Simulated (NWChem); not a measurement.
Molecule: pyrazole (C₃H₄N₂); SMILES [nH]1nccc1

```xyz
9

C      0.0345     1.1985     0.0000
C      1.1238     0.2964     0.0000
N      0.7230    -0.9746     0.0000
N     -0.6244    -0.8906     0.0000
C     -1.0847     0.3882     0.0000
H      0.0604     2.2783     0.0000
H      2.1828     0.5197     0.0000
H     -1.1637    -1.7432     0.0000
H     -2.1415     0.6142     0.0000
```
Atoms are numbered in this order, from 1.

Computed with NWChem. Coordinates come from a B3LYP/6-31G* (spherical d) optimisation. Level: M06-2X/def2-SVP with SMD (1 M gas to 1 M solution), gas-phase geometry.

```csv
solvent,dielectric constant,solvation free energy (kcal/mol),cavity-dispersion-structure term (kcal/mol),dipole in solution (D)
water,78.4,-6.3,[?],3.14
benzene,2.27,-5.1,-0.6,2.73
1-octanol,9.86,-6.2,1.4,3.04
methanol,32.6,-7.0,1.3,3.12
anisole,4.22,-6.1,0.2,2.91
```

Task: Some entries are withheld; supply them.

Result: 
- water, cavity-dispersion-structure term (kcal/mol): 2.1
